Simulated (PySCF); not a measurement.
# SrZn: bond curves at several levels of theory

One job finds the state of SrZn, follows it along the bond with each method and fits the curves.

Program: PySCF 2.14.0. Level of theory: Sr def2-SVP with ECP28, Zn def2-SVP, scalar-relativistic core potentials. These are calculated values, not measurements.

## (1) Input

The job is set up so:

- atoms: Sr, Zn
- charge: 0
- basis: Sr def2-SVP with ECP28, Zn def2-SVP
- Hamiltonian: scalar-relativistic core potentials
- basis functions: 54
- electrons treated: 40
- masses in u: 87.9056, 63.9291
- levels: PBE0, PBE, r²SCAN, LDA, BP86, BHandHLYP, CAM-B3LYP, HF, MP2, SCS-MP2, CCSD, CCSD(T)
- grid: 80 radial by 434 angular points
- occupations: held fixed by the projection of orbital angular momentum
- dissociation limit: Sr + Zn, each in its ground configuration
- starting distance in angstrom: 2.900
- values of 2S to try: 0, 2

Started as:

```sh
> OMP_NUM_THREADS=1 python dia.py task.json out
```

The job searches for the state first and then visits each distance with every level. Its results follow level by level.

## (2) State search with unrestricted PBE0

At the starting distance of 2.900 Å the search finds these solutions (others can lie among them):

| 2Ms+1 | unpaired | term | E (eV) | ⟨S²⟩ | ⟨Lz²⟩ | μ (D) |
| --- | --- | --- | --- | --- | --- | --- |
| 1 | none | ¹Σ⁺ | 0.00 | 0.00 | 0.00 | 1.34 |
| 3 | σ ↑, π ↑ | ³Π | 0.59 | 2.00 | 1.00 | -1.98 |
| 1 | σ ↑, π ↓ | not assigned | 0.70 | 1.01 | 1.02 | -1.28 |
| 3 | σ ↑↑ | ³Σ⁺ | 1.08 | 2.01 | 0.00 | -3.04 |
| 3 | σ ↑, δ ↑ | ³Δ | 1.55 | 2.01 | 4.00 | 0.97 |
| 1 | σ ↑, δ ↓ | not assigned | 1.83 | 1.00 | 4.00 | 0.72 |
| 1 | π ↑↓ | not assigned | 2.10 | 1.01 | 2.01 | -7.69 |
| 1 | none | not assigned | 2.53 | 0.00 | 2.00 | -7.29 |

8 of 9 solutions are listed, lowest first.

A term symbol stands only where ⟨S²⟩ and ⟨Lz²⟩ are near those of a pure state. A positive dipole means Sr(−)Zn(+).

Followed over a short scan are these candidates:

| 2Ms+1 | unpaired | R at minimum (Å) | energy at minimum (eV) |
| --- | --- | --- | --- |
| 1 | none | 3.88 | 0.00 |
| 3 | σ ↑, π ↑ | 3.03 | 1.04 |
| 1 | σ ↑, π ↓ | 3.00 | 1.16 |
| 3 | σ ↑↑ | 3.32 | 1.37 |
| 3 | σ ↑, δ ↑ | 3.57 | 1.73 |

The search made 10 SCF attempts at the starting distance; with the short scans it took 17 s of wall time (1 thread of Intel Xeon 6975P-C (Granite Rapids), shared host).

## (3) First curve: PBE0

State followed: ¹Σ⁺ (singlet), closed shell. The scan is laid around 3.876 Å.

Log of the SCF at 3.876 Å:

```text
******** <class 'pyscf.dft.uks_symm.SymAdaptedUKS'> ********
method = SymAdaptedUKS
initial guess = minao
damping factor = 0
level_shift factor = 0
DIIS = <class 'pyscf.scf.diis.CDIIS'>
diis_start_cycle = 1
diis_space = 10
diis_damp = 0
SCF conv_tol = 1e-09
SCF conv_tol_grad = None
SCF max_cycles = 60
direct_scf = False
max_memory 909 MB (current use 372 MB)
number electrons alpha = 20  beta = 20
XC library pyscf.dft.libxc version 7.0.0
    S. Lehtola, C. Steigemann, M. J.T. Oliveira, and M. A.L. Marques.,  SoftwareX 7, 1–5 (2018)
XC functionals = PBE0
    C. Adamo and V. Barone.,  J. Chem. Phys. 110, 6158 (1999)
    M. Ernzerhof and G. E. Scuseria.,  J. Chem. Phys. 110, 5029 (1999)
small_rho_cutoff = 0
Overwritten attributes  get_j get_occ get_hcore get_k get_jk  of <class 'pyscf.dft.uks_symm.SymAdaptedUKS'>
<class 'pyscf.dft.uks_symm.SymAdaptedUKS'> does not have attributes  refdm
Set gradient conv threshold to 3.16228e-05
init E= -1809.55313585463
cycle= 1 E= -1809.55265873009  delta_E= 0.000477  |g|= 0.00107  |ddm|= 0.0334
cycle= 2 E= -1809.55265964412  delta_E= -9.14e-07  |g|= 0.00129  |ddm|= 0.0128
cycle= 3 E= -1809.55266056029  delta_E= -9.16e-07  |g|= 0.000161  |ddm|= 0.00262
cycle= 4 E= -1809.5526605796  delta_E= -1.93e-08  |g|= 6.38e-05  |ddm|= 0.000746
cycle= 5 E= -1809.55266058381  delta_E= -4.22e-09  |g|= 1.87e-05  |ddm|= 0.000306
cycle= 6 E= -1809.5526605841  delta_E= -2.92e-10  |g|= 5.08e-06  |ddm|= 8.47e-05
Extra cycle  E= -1809.55266058411  delta_E= -7.28e-12  |g|= 4.45e-06  |ddm|= 1.85e-05
converged SCF energy = -1809.55266058411  <S^2> = -1.7763568e-14  2S+1 = 1
```

Points of the scan, energies from the lowest:

| R (Å) | E (eV) | μ (D) | Mulliken charge of Sr (e) | Mayer bond order | ⟨S²⟩ | HOMO (eV) | LUMO (eV) |
| --- | --- | --- | --- | --- | --- | --- | --- |
| 3.3334 | 0.0776 | 0.76 | -0.10 | 0.30 | 0.00 | -3.74 | -1.27 |
| 3.4884 | 0.0302 | 0.60 | -0.09 | 0.27 | 0.00 | -3.79 | -1.19 |
| 3.6434 | 0.0075 | 0.46 | -0.08 | 0.24 | 0.00 | -3.83 | -1.11 |
| 3.7597 | 0.0009 | 0.37 | -0.08 | 0.22 | 0.00 | -3.86 | -1.09 |
| 3.8760 | 0.0000 | 0.28 | -0.08 | 0.20 | 0.00 | -3.89 | -1.09 |
| 3.9923 | 0.0029 | 0.21 | -0.07 | 0.18 | 0.00 | -3.91 | -1.08 |
| 4.1473 | 0.0100 | 0.13 | -0.06 | 0.16 | 0.00 | -3.94 | -1.08 |
| 4.3411 | 0.0214 | 0.06 | -0.06 | 0.13 | 0.00 | -3.97 | -1.07 |
| 4.5737 | 0.0360 | 0.01 | -0.05 | 0.11 | 0.00 | -4.00 | -1.05 |
| 4.8838 | 0.0544 | -0.02 | -0.03 | 0.08 | 0.00 | -4.02 | -1.02 |

Constants from the curve: Re = 3.838 Å, ωe = 48.0 cm⁻¹, ωexe = 0.768 cm⁻¹, αe = 0.000470 cm⁻¹, Be = 0.03092 cm⁻¹, De = 0.113 eV, μ = 0.31 D.

Orbitals nearest the gap at 3.876 Å:

| spin | orbital | ε (eV) | filled | made of |
| --- | --- | --- | --- | --- |
| both | σ | -24.97 | yes | Sr p 100 % |
| both | δ | -12.66 | yes | Zn d 100 % |
| both | δ | -12.66 | yes | Zn d 100 % |
| both | σ | -12.65 | yes | Zn d 100 % |
| both | π | -12.65 | yes | Zn d 100 % |
| both | π | -12.65 | yes | Zn d 100 % |
| both | σ | -6.65 | yes | Zn s 88 % |
| both | σ | -3.89 | yes | Sr s 93 % |
| both | σ | -1.09 | no | Sr p 63 %, Zn p 23 %, Sr d 11 % |
| both | π | -1.03 | no | Sr p 75 %, Sr d 16 %, Zn p 9 % |
| both | π | -1.03 | no | Sr p 75 %, Sr d 16 %, Zn p 9 % |

Polarisability there: 340.1 bohr³ along the bond, 206.9 across it. Without diffuse functions these come out too small, above all across the bond.

## (4) Orbitals, density and potential

Orbitals, density, ELF and potential are computed afterwards from the orbital file.

Frontier orbitals at PBE0, with the share of their density that lies nearest to each atom:

| orbital | energy (eV) | lies on |
| --- | --- | --- |
| HOMO | -3.89 | Sr1 85 %; Zn2 15 % |
| LUMO | -1.09 | Zn2 55 %; Sr1 45 % |

ELF in a plane through or near 2 of the atoms.

Values, 10 rows by 14 columns:
```
0.13 0.71 0.92 0.95 0.94 0.90 0.46 0.04 0.01 0.05 0.24 0.13 0.02 0.00
0.64 0.95 0.92 0.67 0.54 0.68 0.55 0.08 0.14 0.69 0.88 0.92 0.60 0.02
0.87 0.93 0.57 0.14 0.11 0.18 0.43 0.17 0.46 0.39 0.36 0.78 0.94 0.20
0.95 0.68 0.12 0.50 0.74 0.28 0.19 0.37 0.26 0.19 0.18 0.25 0.82 0.75
0.96 0.39 0.18 0.89 0.52 0.84 0.11 0.47 0.21 0.45 0.65 0.19 0.46 0.93
0.96 0.35 0.24 0.83 0.00 0.87 0.11 0.48 0.20 0.65 0.66 0.18 0.41 0.94
0.96 0.51 0.12 0.83 0.88 0.65 0.13 0.44 0.23 0.21 0.30 0.22 0.61 0.88
0.93 0.84 0.26 0.15 0.27 0.11 0.30 0.27 0.38 0.23 0.22 0.42 0.94 0.48
0.82 0.95 0.73 0.26 0.18 0.32 0.49 0.13 0.38 0.56 0.56 0.89 0.89 0.11
0.36 0.89 0.95 0.90 0.86 0.87 0.54 0.06 0.04 0.32 0.72 0.59 0.17 0.00
```
The map spans 9.1 Å across and 5.2 Å up, centred on the molecule. Atoms in the plane (x, y in Å): Sr1 (-1.9, 0.0), Zn2 (1.9, 0.0).

log10 of the density (e/Å³) in the same plane.

Ten even steps from '0' (-3.9) to '9' (2.9):
```
1122222222222211111111111000
1222222332222222222222211100
1222233333332222222222222110
2223333333333222333333322211
2223333333333333333333322211
2233334444433333334444333211
2233345555443333444544433221
2233445665543333445665433321
2333456666544334456776443321
2333456546654334457986443321
2333456546654334457986443321
2333456666544334456776443321
2233445665543333445665433321
2233345555443333444544433221
2233334444433333334444333211
2223333333333333333333322211
2223333333333222333333322211
1222233333332222222222222110
1222222332222222222222211100
1122222222222211111111111000
```
The map spans 9.1 Å across and 5.2 Å up, centred on the molecule. Atoms in the plane (x, y in Å): Sr1 (-1.9, 0.0), Zn2 (1.9, 0.0).

On the surface of density 0.002 e/bohr³ the electrostatic potential runs from 0.31 V near Zn2 to 1.08 V near Sr1.

Core electrons inside the core potentials are missing from the density.

## (5) Other states along the same grid

State 2: ³Π (triplet), unpaired electrons σ ↑, π ↑, an excited solution.

The SCF at the reference distance, 3.876 Å, printed:

```text
[... 13 set-up lines left out, the same as in an earlier log ...]
max_memory 909 MB (current use 426 MB)
number electrons alpha = 21  beta = 19
[... 7 set-up lines left out, the same as in an earlier log ...]
init E= -1809.50274983993
cycle= 1 E= -1809.50085241032  delta_E= 0.0019  |g|= 0.00213  |ddm|= 0.0287
cycle= 2 E= -1809.5008572147  delta_E= -4.8e-06  |g|= 0.00271  |ddm|= 0.0133
cycle= 3 E= -1809.50086028932  delta_E= -3.07e-06  |g|= 0.000348  |ddm|= 0.00374
cycle= 4 E= -1809.50086081843  delta_E= -5.29e-07  |g|= 0.000168  |ddm|= 0.00235
cycle= 5 E= -1809.50086124679  delta_E= -4.28e-07  |g|= 0.000104  |ddm|= 0.00262
cycle= 6 E= -1809.50086152546  delta_E= -2.79e-07  |g|= 8.41e-05  |ddm|= 0.00237
cycle= 7 E= -1809.5008617729  delta_E= -2.47e-07  |g|= 5.91e-05  |ddm|= 0.00281
cycle= 8 E= -1809.50086197309  delta_E= -2e-07  |g|= 3.65e-05  |ddm|= 0.00356
cycle= 9 E= -1809.50086205106  delta_E= -7.8e-08  |g|= 1.39e-05  |ddm|= 0.00325
cycle= 10 E= -1809.50086205293  delta_E= -1.87e-09  |g|= 6.94e-06  |ddm|= 0.000193
cycle= 11 E= -1809.50086205507  delta_E= -2.14e-09  |g|= 1.11e-06  |ddm|= 0.000631
cycle= 12 E= -1809.50086205508  delta_E= -5.46e-12  |g|= 1.44e-07  |ddm|= 1.12e-05
Extra cycle  E= -1809.50086205508  delta_E= 2.27e-12  |g|= 7.34e-08  |ddm|= 1.37e-06
converged SCF energy = -1809.50086205508  <S^2> = 2.0010281  2S+1 = 3.0006853
```

No constants are quoted: the lowest point is the short end of the scan.

State 3: Ms = 0 determinant of mixed spin (⟨S²⟩ = 1.01), unpaired electrons σ ↑, π ↓, an excited solution.

Log of the SCF at 3.876 Å:

```text
[... 22 set-up lines left out, the same as in an earlier log ...]
init E= -1809.49554267338
cycle= 1 E= -1809.49316636634  delta_E= 0.00238  |g|= 0.00241  |ddm|= 0.0289
cycle= 2 E= -1809.49317157382  delta_E= -5.21e-06  |g|= 0.00313  |ddm|= 0.0145
cycle= 3 E= -1809.49317538092  delta_E= -3.81e-06  |g|= 0.000379  |ddm|= 0.00406
cycle= 4 E= -1809.49317576069  delta_E= -3.8e-07  |g|= 0.00015  |ddm|= 0.00198
cycle= 5 E= -1809.49317593431  delta_E= -1.74e-07  |g|= 7.36e-05  |ddm|= 0.00143
cycle= 6 E= -1809.49317597454  delta_E= -4.02e-08  |g|= 3.66e-05  |ddm|= 0.000719
cycle= 7 E= -1809.49317598455  delta_E= -1e-08  |g|= 1.45e-05  |ddm|= 0.000441
cycle= 8 E= -1809.49317598605  delta_E= -1.5e-09  |g|= 5.39e-06  |ddm|= 0.000198
cycle= 9 E= -1809.49317598634  delta_E= -2.82e-10  |g|= 2.07e-06  |ddm|= 0.000101
Extra cycle  E= -1809.49317598639  delta_E= -5.73e-11  |g|= 2.2e-06  |ddm|= 2.87e-05
converged SCF energy = -1809.49317598639  <S^2> = 1.0067874  2S+1 = 2.2421306
```

No constants are quoted: the lowest point is the short end of the scan.

Energy (eV) from the lowest point of the lowest state:

| R (Å) | lowest | state 2 | state 3 |
| --- | --- | --- | --- |
| 3.333 | 0.078 | 1.124 | 1.272 |
| 3.488 | 0.030 | 1.203 | 1.367 |
| 3.643 | 0.007 | 1.288 | 1.470 |
| 3.760 | 0.001 | 1.351 | 1.546 |
| 3.876 | 0.000 | 1.410 | 1.619 |
| 3.992 | 0.003 | 1.464 | 1.686 |
| 4.147 | 0.010 | 1.527 | 1.767 |
| 4.341 | 0.021 | 1.592 | 1.852 |
| 4.574 | 0.036 | 1.652 | 1.931 |
| 4.884 | 0.054 | 1.706 | 2.007 |

## (6) PBE (GGA)

Log of the SCF at 3.876 Å:

```text
[... 17 set-up lines left out, the same as in an earlier log ...]
XC functionals = PBE
    J. P. Perdew, K. Burke, and M. Ernzerhof.,  Phys. Rev. Lett. 77, 3865 (1996)
    J. P. Perdew, K. Burke, and M. Ernzerhof.,  Phys. Rev. Lett. 78, 1396 (1997)
    J. P. Perdew, K. Burke, and M. Ernzerhof.,  Phys. Rev. Lett. 77, 3865 (1996)
    J. P. Perdew, K. Burke, and M. Ernzerhof.,  Phys. Rev. Lett. 78, 1396 (1997)
[... 2 set-up lines left out, the same as in an earlier log ...]
init E= -1809.53220008263
cycle= 1 E= -1809.53167282795  delta_E= 0.000527  |g|= 0.0775  |ddm|= 0.119
cycle= 2 E= -1809.52949376163  delta_E= 0.00218  |g|= 0.123  |ddm|= 0.103
cycle= 3 E= -1809.53305699514  delta_E= -0.00356  |g|= 0.00225  |ddm|= 0.0686
cycle= 4 E= -1809.53306503008  delta_E= -8.03e-06  |g|= 0.000659  |ddm|= 0.0131
cycle= 5 E= -1809.53306532093  delta_E= -2.91e-07  |g|= 0.000114  |ddm|= 0.00142
cycle= 6 E= -1809.53306532867  delta_E= -7.74e-09  |g|= 4.67e-05  |ddm|= 0.000473
cycle= 7 E= -1809.53306533035  delta_E= -1.69e-09  |g|= 7.79e-06  |ddm|= 0.00013
cycle= 8 E= -1809.53306533042  delta_E= -6.09e-11  |g|= 3.91e-07  |ddm|= 3.71e-05
Extra cycle  E= -1809.53306533041  delta_E= 4.55e-13  |g|= 5.93e-07  |ddm|= 3.75e-06
converged SCF energy = -1809.53306533041  <S^2> = -1.7763568e-14  2S+1 = 1
```

Re = 3.691 Å, ωe = 58.3 cm⁻¹, ωexe = 0.773 cm⁻¹, αe = 0.000420 cm⁻¹, Be = 0.03343 cm⁻¹, De = 0.160 eV, μ = 0.26 D. 3.5 s of CPU time for 12 points, integrals apart.

## (7) r²SCAN (meta-GGA)

The SCF at the reference distance, 3.876 Å, printed:

```text
[... 17 set-up lines left out, the same as in an earlier log ...]
XC functionals = R2SCAN
    J. W. Furness, A. D. Kaplan, J. Ning, J. P. Perdew, and J. Sun.,  J. Phys. Chem. Lett. 11, 8208-8215 (2020)
    J. W. Furness, A. D. Kaplan, J. Ning, J. P. Perdew, and J. Sun.,  J. Phys. Chem. Lett. 11, 9248-9248 (2020)
    J. W. Furness, A. D. Kaplan, J. Ning, J. P. Perdew, and J. Sun.,  J. Phys. Chem. Lett. 11, 8208-8215 (2020)
    J. W. Furness, A. D. Kaplan, J. Ning, J. P. Perdew, and J. Sun.,  J. Phys. Chem. Lett. 11, 9248-9248 (2020)
[... 2 set-up lines left out, the same as in an earlier log ...]
init E= -1809.78841717966
cycle= 1 E= -1809.78881610138  delta_E= -0.000399  |g|= 0.00882  |ddm|= 0.136
cycle= 2 E= -1809.78876579583  delta_E= 5.03e-05  |g|= 0.0118  |ddm|= 0.0826
cycle= 3 E= -1809.78889686678  delta_E= -0.000131  |g|= 0.00119  |ddm|= 0.0449
cycle= 4 E= -1809.78889760563  delta_E= -7.39e-07  |g|= 0.000415  |ddm|= 0.00378
cycle= 5 E= -1809.78889787035  delta_E= -2.65e-07  |g|= 0.000155  |ddm|= 0.00283
cycle= 6 E= -1809.7888979021  delta_E= -3.17e-08  |g|= 6.89e-05  |ddm|= 0.000965
cycle= 7 E= -1809.78889790515  delta_E= -3.05e-09  |g|= 2.24e-06  |ddm|= 0.000261
cycle= 8 E= -1809.78889790516  delta_E= -8.19e-12  |g|= 7.55e-07  |ddm|= 6.76e-06
Extra cycle  E= -1809.78889790516  delta_E= 1.82e-12  |g|= 1.23e-06  |ddm|= 8.47e-06
converged SCF energy = -1809.78889790516  <S^2> = -1.0658141e-14  2S+1 = 1
```

Re = 3.664 Å, ωe = 61.7 cm⁻¹, ωexe = 0.804 cm⁻¹, αe = 0.000409 cm⁻¹, Be = 0.03393 cm⁻¹, De = 0.145 eV, μ = 0.37 D. 4.6 s of CPU time for 12 points, integrals apart.

[end of part 1 of 2]
